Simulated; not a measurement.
# B2As: one candidate structure, part 4 of 4

Where does B2As go from the start given, Fe2P type (P-62m, No. 189)?

DFT PBE, scalar-relativistic, plane waves, PAW.

## 5. A further run, with the input changed

Input file input.yaml:

```yaml
crystal:
  lattice:
    - [7.0316008192, 0.0, 0.0]
    - [-3.5158004096, 6.0895449387, 0.0]
    - [0.0, 0.0, 3.0476461776]
  atom:
    - { symbol: B, position: [0.383258505, 0.0, 0.0] }
    - { symbol: B, position: [0.616741495, 0.616741495, 0.0] }
    - { symbol: B, position: [0.0, 0.383258505, 0.0] }
    - { symbol: B, position: [0.2947165651, 0.0, 0.5] }
    - { symbol: B, position: [0.7052834349, 0.7052834349, 0.5] }
    - { symbol: B, position: [0.0, 0.2947165651, 0.5] }
    - { symbol: As, position: [0.3333333333, 0.6666666667, 0.0] }
    - { symbol: As, position: [0.6666666667, 0.3333333333, 0.0] }
    - { symbol: As, position: [0.0, 0.0, 0.5] }
basis:
  ecutwfc: 420
kpoints:
  mp_grid: { grid: [6, 6, 12] }
hamiltonian:
  xc: pbe
scf:
  occupations: { method: gaussian, width: 0.1 }
  max_iter: 100
output:
  forces: true
  eigenvalues: true
  stress: true
```

Launch:

```
$ dft run input.yaml --threads 1 --pin off --max-ram 2560MiB --backend cpu --events-out ev --progress --plain --runs-dir out
```

Output:

```text
Error: YAML parse error: error: line 6 column 3: unknown field `atom`, expected one of checkpoint, saddle_side, structure_sha256, lattice, periodic, space_group, setting, atoms, reduce_to_primitive, conventional_axes, supercell, defects, symmetry, host
 --> <input>:6:3
  |
4 |     - [-3.5158004096, 6.0895449387, 0.0]
5 |     - [0.0, 0.0, 3.0476461776]
6 |   atom:
  |   ^ unknown field `atom`, expected one of checkpoint, saddle_side, structure_sha256, lattice, periodic, space_group, setting, atoms, reduce_to_primitive, conventional_axes, supercell, defects, symmetry, host
7 |     - { symbol: B, position: [0.383258505, 0.0, 0.0] }
8 |     - { symbol: B, position: [0.616741495, 0.616741495, 0.0] }
  |
```

Wall time 0.02 s (1 thread of Intel Xeon 6975P-C (Granite Rapids), shared host); peak memory 0.024 GiB.

## 6. Diagnosis

The program refused the input before any cycle. Its message: «line 6 column 3: unknown field `atom`, expected one of checkpoint, saddle_side, structure_sha256, lattice, periodic, ...»

One keyword is written wrongly, so the input can't be read.

What to do: correct the name of the key.

## 7. Results

What follows sums up all 4 parts. Changes of volume or cell count from the first structure of part 1.

Formation energies count from the elements, computed with the same settings in runs not shown here.

| quantity | value |
| --- | --- |
| cell | a = 7.032 Å, b = 7.032 Å, c = 3.048 Å, α = 90.00°, β = 90.00°, γ = 120.00° |
| space group | P-62m (No. 189) |
| volume | 14.50 Å³/atom |
| gap on the mesh | none (metal) |
| formation energy from the elements | +0.558 eV/atom |

The space group stayed P-62m, and from the first guess the volume went from 9.72 to 14.50 Å³/atom. The formation energy of +0.56 eV/atom is positive, so the elements lie lower than this structure; another structure of the compound can lie lower.
